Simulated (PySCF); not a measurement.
**One shape, several levels: C5H10O2 (2-methylbutanoic acid)**

Wanted: a comparison of 6 runs (B3LYP/6-31G*, CAM-B3LYP/6-31G*, M06-2X/6-31G*, PBE0/6-31G*, TPSS/6-31G*, wB97X/6-31G*) of C5H10O2 (2-methylbutanoic acid). 

The results are computed with PySCF 2.14.0.

## 1. The system as given

C5H10O2: 17 atoms, total charge 0, spin state singlet. SMILES: `CCC(C)C(=O)O`. One bond was lengthened or shortened from a relaxed shape.

Bond lengths: C1–C2 1.524 Å, C2–C3 1.764 Å, C3–C4 1.530 Å, C3–C5 1.513 Å, C5–O6 1.202 Å, C5–O7 1.340 Å, C1–H8 1.088 Å, C1–H9 1.087 Å, C1–H10 1.088 Å, C2–H11 1.092 Å, C2–H12 1.091 Å, C3–H13 1.094 Å, C4–H14 1.087 Å, C4–H15 1.088 Å, C4–H16 1.087 Å, O7–H17 0.970 Å. Some angles: C1–C2–C3 112.0°, C2–C3–C4 111.2°, C2–C3–C5 110.3°, C4–C3–C5 109.1°, C3–C5–O6 125.4°, C3–C5–O7 112.6°, O6–C5–O7 122.1°, C1–C2–H11 109.4°, C1–C2–H12 109.9°, C3–C2–H11 108.5°.

## 2. A single-point energy at B3LYP/6-31G(d) (spherical functions) (run 1)

input.py

```python
from pyscf import gto, dft

mol = gto.M(
    atom='''
C        2.217034      -0.278462       0.348081
C        0.859814      -0.962642       0.239451
C       -0.330700       0.053880      -0.572950
C       -1.650530      -0.693220      -0.776620
C       -0.591440       1.305770       0.235360
O       -0.431590       2.431460      -0.154790
O       -1.046080       1.037730       1.467150
H        2.601574      -0.034022      -0.639709
H        2.932144      -0.930312       0.844381
H        2.140024       0.644418       0.918551
H        0.964974      -1.891222      -0.325459
H        0.489744      -1.212872       1.235151
H        0.063030       0.374310      -1.542350
H       -1.485050      -1.576260      -1.389000
H       -2.377250      -0.056630      -1.276350
H       -2.057550      -1.003250       0.182620
H       -1.211280       1.863320       1.948140
''',
    basis='6-31g*',
    spin=0,
    verbose=3,
    max_memory=1860,
)

myscf = dft.RKS(mol)
myscf.xc = 'b3lyp'
myscf.conv_tol = 1e-10
myscf.grids.level = 5
myscf.kernel()
if not myscf.converged:
    myscf = myscf.newton().run(myscf.mo_coeff, myscf.mo_occ)

e_final = myscf.e_tot
print(f'total energy: {e_final:.8f} hartree')
```

Command:

```console
$ OMP_NUM_THREADS=1 python input.py
```

The program printed:

```text
converged SCF energy = -346.999374694726
total energy: -346.99937469 hartree
```

It took 69 s on 1 thread of Intel Xeon at 2.70GHz, shared host; peak memory 0.68 GiB.

## 3. A single-point energy at CAM-B3LYP/6-31G(d) (spherical functions) (run 2)

run.py

```python
from pyscf import gto, dft

molecule = gto.M(
    atom='''
C    2.217034  -0.278462   0.348081
C    0.859814  -0.962642   0.239451
C   -0.330700   0.053880  -0.572950
C   -1.650530  -0.693220  -0.776620
C   -0.591440   1.305770   0.235360
O   -0.431590   2.431460  -0.154790
O   -1.046080   1.037730   1.467150
H    2.601574  -0.034022  -0.639709
H    2.932144  -0.930312   0.844381
H    2.140024   0.644418   0.918551
H    0.964974  -1.891222  -0.325459
H    0.489744  -1.212872   1.235151
H    0.063030   0.374310  -1.542350
H   -1.485050  -1.576260  -1.389000
H   -2.377250  -0.056630  -1.276350
H   -2.057550  -1.003250   0.182620
H   -1.211280   1.863320   1.948140
''',
    verbose=3,
    charge=0,
    basis='6-31g*',
    max_memory=1860,
    spin=0,
)

calc0 = dft.RKS(molecule)
calc0.xc = 'cam-b3lyp'
calc0.grids.level = 5
calc0.conv_tol = 1e-10
calc0.kernel()
if not calc0.converged:
    calc0 = calc0.newton().run(calc0.mo_coeff, calc0.mo_occ)

e_tot = calc0.e_tot
print('E(%s) = %.9f' % ('CAM-B3LYP', e_tot))
```

Command:

```console
$ OMP_NUM_THREADS=1 python run.py
```

The program printed:

```text
converged SCF energy = -346.827879524145
E(CAM-B3LYP) = -346.827879524
```

Wall time 2.3 min (1 thread of Intel Xeon at 2.70GHz, shared host); peak memory 0.68 GiB.

## 4. The energy at M06-2X/6-31G(d) (spherical functions) (run 3)

job.py

```python
from pyscf import gto, dft

mol = gto.M(
    atom='''
C    2.217034  -0.278462   0.348081
C    0.859814  -0.962642   0.239451
C   -0.330700   0.053880  -0.572950
C   -1.650530  -0.693220  -0.776620
C   -0.591440   1.305770   0.235360
O   -0.431590   2.431460  -0.154790
O   -1.046080   1.037730   1.467150
H    2.601574  -0.034022  -0.639709
H    2.932144  -0.930312   0.844381
H    2.140024   0.644418   0.918551
H    0.964974  -1.891222  -0.325459
H    0.489744  -1.212872   1.235151
H    0.063030   0.374310  -1.542350
H   -1.485050  -1.576260  -1.389000
H   -2.377250  -0.056630  -1.276350
H   -2.057550  -1.003250   0.182620
H   -1.211280   1.863320   1.948140
''',
    basis='6-31g*',
    verbose=3,
    max_memory=1860,
)

myscf = dft.RKS(mol)
myscf.xc = 'm06-2x'
myscf.conv_tol = 1e-10
myscf.grids.level = 5
myscf.kernel()
if not myscf.converged:
    myscf = myscf.newton().run(myscf.mo_coeff, myscf.mo_occ)

e_final = myscf.e_tot
print('E = %.10f Eh' % e_final)
```

Command:

```console
$ OMP_NUM_THREADS=1 python job.py
```

The program printed:

```text
converged SCF energy = -346.839741893546
E = -346.8397418935 Eh
```

Run time: 1.8 min. Hardware: 1 thread of Intel Xeon at 2.70GHz, shared host; peak memory 0.73 GiB.

Runs 4 to 5 aren't shown in full; the table further down has their settings and results.

## 5. The energy at wB97X/6-31G(d) (spherical functions) (run 6)

calc.py

```python
from pyscf import gto, dft

molecule = gto.M(
    atom='''
C    2.217034  -0.278462   0.348081
C    0.859814  -0.962642   0.239451
C   -0.330700   0.053880  -0.572950
C   -1.650530  -0.693220  -0.776620
C   -0.591440   1.305770   0.235360
O   -0.431590   2.431460  -0.154790
O   -1.046080   1.037730   1.467150
H    2.601574  -0.034022  -0.639709
H    2.932144  -0.930312   0.844381
H    2.140024   0.644418   0.918551
H    0.964974  -1.891222  -0.325459
H    0.489744  -1.212872   1.235151
H    0.063030   0.374310  -1.542350
H   -1.485050  -1.576260  -1.389000
H   -2.377250  -0.056630  -1.276350
H   -2.057550  -1.003250   0.182620
H   -1.211280   1.863320   1.948140
''',
    verbose=4,
    max_memory=1860,
    spin=0,
    charge=0,
    basis='6-31g*',
)

mf = dft.RKS(molecule)
mf.xc = 'wb97x'
mf.grids.level = 5
mf.conv_tol = 1e-10
mf.kernel()
if not mf.converged:
    mf = mf.newton().run(mf.mo_coeff, mf.mo_occ)

e_tot = mf.e_tot
print(f'total energy: {e_tot:.8f} hartree')
```

Command:

```console
$ OMP_NUM_THREADS=1 python calc.py
```

The program printed:

```text
PySCF version 2.14.0

[... 88 lines left out ...]
converged SCF energy = -346.914485946119
total energy: -346.91448595 hartree
```

Wall time 2.2 min (1 thread of Intel Xeon at 2.70GHz, shared host); peak memory 0.68 GiB.

## 6. All runs side by side

| run | level | energy (Eh) | dipole moment (D) | HOMO energy (eV) | LUMO energy (eV) | wall time |
| --- | --- | --- | --- | --- | --- | --- |
| 1 | B3LYP/6-31G* (spherical functions) | -346.999375 | 1.85 | -7.11 | 0.38 | 69 s |
| 2 | CAM-B3LYP/6-31G* (spherical functions) | -346.827880 | 1.86 | -8.84 | 1.88 | 2.3 min |
| 3 | M06-2X/6-31G* (spherical functions) | -346.839742 | 1.85 | -9.03 | 1.64 | 1.8 min |
| 4 | PBE0/6-31G* (spherical functions) | -346.600759 | 1.86 | -7.43 | 0.60 | 73 s |
| 5 | TPSS/6-31G* (spherical functions) | -347.047756 | 1.80 | -5.82 | -0.33 | 2.5 min |
| 6 | wB97X/6-31G* (spherical functions) | -346.914486 | 1.86 | -9.89 | 2.95 | 2.2 min |

## 7. Results

```
            quantity          value
 run 6: total energy  -346.91449 Eh
run 6: dipole moment         1.86 D
  run 6: HOMO energy       -9.89 eV
  run 6: LUMO energy        2.95 eV
run 6: HOMO–LUMO gap       12.84 eV
```

The dipole moment (its size) runs from 1.80 D (TPSS/6-31G*) to 1.86 D (PBE0/6-31G*). The HOMO–LUMO gap runs from 5.48 eV (TPSS/6-31G*) to 12.84 eV (wB97X/6-31G*). Totals of different functionals can't be ranked against each other. All runs together took 11 min, the longest 2.5 min.
